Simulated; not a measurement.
# Be3AlP3: one candidate of a structure search, part 2 of 2

The task: take a trial cell of Be3AlP3 to zero force and stress.

DFT PBE, scalar-relativistic, plane waves, PAW. The steps go on from the part before.

## Step 4: Final relaxation

The end of the coarse run is made exact in the group found at a tolerance of 0.06 Å and reduced to its primitive cell.

input.yaml

```yaml
crystal:
  lattice:
    - [6.2185718001, 0.0, 0.0]
    - [-3.1092859001, 5.3854411542, 0.0]
    - [0.0, 0.0, 4.1860645934]
  atoms:
    - { symbol: Be, position: [0.0, 0.0, 0.5] }
    - { symbol: Be, position: [0.3333333333, 0.6666666667, 0.5] }
    - { symbol: Be, position: [0.6666666667, 0.3333333333, 0.5] }
    - { symbol: Al, position: [0.0, 0.0, 0.0] }
    - { symbol: P, position: [0.6725256772, 0.0, 0.5] }
    - { symbol: P, position: [0.0, 0.6725256772, 0.5] }
    - { symbol: P, position: [0.3274743228, 0.3274743228, 0.5] }
basis:
  ecutwfc: 420
kpoints:
  mp_grid: { grid: [6, 6, 10] }
hamiltonian:
  xc: pbe
scf:
  occupations: { method: gaussian, width: 0.1 }
output:
  forces: true
  stress: true
  eigenvalues: true
relax:
  adjacent_minimum: "off"
  f_tol: 0.01
  max_steps: 80
  cell: { stress_tol: 0.05 }
```

The run is started by

```sh
$ dft run input.yaml --threads 1 --pin off --max-ram 2560MiB --backend cpu --events-out ev --progress --plain --runs-dir out
```

The log of the run, shortened:

```text
Warning: RAYON_NUM_THREADS=1 ignored (pool sized by the plan → 1); use --threads N
[...]
Pseudopotentials: kind: paw
Pseudopotential: Be, paw, valence charge 2, recommended cutoff 420 eV (normal), Be.paw
Pseudopotential: Al, paw, valence charge 3, recommended cutoff 420 eV (normal), Al.paw
Pseudopotential: P, paw, valence charge 5, recommended cutoff 420 eV (normal), P.paw
Functional definition: PBE
[...]
Crystal: 7 atoms, lattice volume = 140.190 Å³
Basis set: ecut = 420 eV, 2767 PW (Γ), exchange–correlation on 90×90×60 points (8 copies of the dense FFT grid, shifted against one another)
Bands: 19, of which v1, the nominal top of the filled ones, is band 12 counted from 1 (11 counted from 0)
Symmetry: 12 space group operations
Space group: P-62m (ITA 189), of the structure as read, at distance tolerance 5.2e-5 Å
k-points: 42 of 360 (time reversal used)
[...]
--- Relaxed structure (3 steps of the walk, 3 accepted, 1 SCFs on fresh bases) ---
  F+E_penalty+E_count = -3081.78813819 eV   max|allowed force component| = 4.467e-3 eV/Å   (the final SCF, on the basis selected at the relaxed cell)
  cell:  # Å, volume = 139.9137 Å³
    - [6.219238250610317, 2.8870403498888437e-11, 0.0]
    - [-3.1096191253301613, 5.386018317201991, 0.0]
    - [0.0, 0.0, 4.176909850380551]
  atoms:
    - { symbol: Be, position: [-1.1554750291273959e-21, 1.7975085537622642e-22, 0.5] }
    - { symbol: Be, position: [0.33333333333333326, 0.6666666666666667, 0.5] }
    - { symbol: Be, position: [0.6666666666666667, 0.33333333333333326, 0.5] }
    - { symbol: Al, position: [-1.1554750291274252e-21, 1.7975085537622196e-22, 0.0] }
    - { symbol: P, position: [0.6725618313385059, 2.641119841222194e-21, 0.5] }
    - { symbol: P, position: [-1.6653345369377348e-16, 0.6725618313385057, 0.5] }
    - { symbol: P, position: [0.3274381686614941, 0.32743816866149417, 0.5] }
```

It took 36 s on 1 thread of AMD EPYC 7B13 (Zen 3), shared host; peak memory 0.48 GiB.

Relaxation path:

| step | E - E(step 1) (eV/cell) | largest force component (eV/Å) | pressure (GPa) | volume (Å³) |
| --- | --- | --- | --- | --- |
| 1 | 0.0000 | 0.0006 | -0.06 | 140.19 |
| 2 | -0.0003 | 0.0065 | -0.03 | 140.02 |
| 3 | -0.0003 | 0.0045 | -0.01 | 139.91 |
| 4 | -0.0003 | 0.0045 | -0.01 | 139.91 |

Step 1 is the start. Step 4 repeats the geometry before it on a plane-wave basis chosen anew for that cell, so its energy need not be comparable with the rows above.

|  | before | after | change |
| --- | --- | --- | --- |
| a (Å) | 6.219 | 6.219 | 0.0 % |
| b (Å) | 6.219 | 6.219 | 0.0 % |
| c (Å) | 4.186 | 4.177 | -0.2 % |
| volume (Å³/atom) | 20.03 | 19.99 | -0.2 % |
| shortest distance (Å) | 2.036 | 2.036 | 0.0 % |
| space group (0.01 Å) | P-62m | P-62m | same |

The run keeps the 12 symmetry operations of the start, so it could not have lowered the symmetry.

## Step 5: What came out

The summary covers parts 1 to 2. Changes of volume or cell count from the first structure of part 1.

| quantity | value |
| --- | --- |
| symmetry at the end (tolerance 0.05 Å) | space group P-62m (No. 189) |
| conventional cell | a = 6.219 Å, b = 6.219 Å, c = 4.177 Å, α = 90.00°, β = 90.00°, γ = 120.00° |
| volume | 19.99 Å³/atom |
| energy over the elements, black P | +0.15 eV/atom |
| gap on the mesh | none (metal) |

**Reading.** The space group P-62m (No. 189) is kept, and the volume per atom grows by 37.2 % from the first guess. With a positive formation energy it can't be a ground state. No finished test with a distortion of lower symmetry is shown, so the end may be a saddle point.
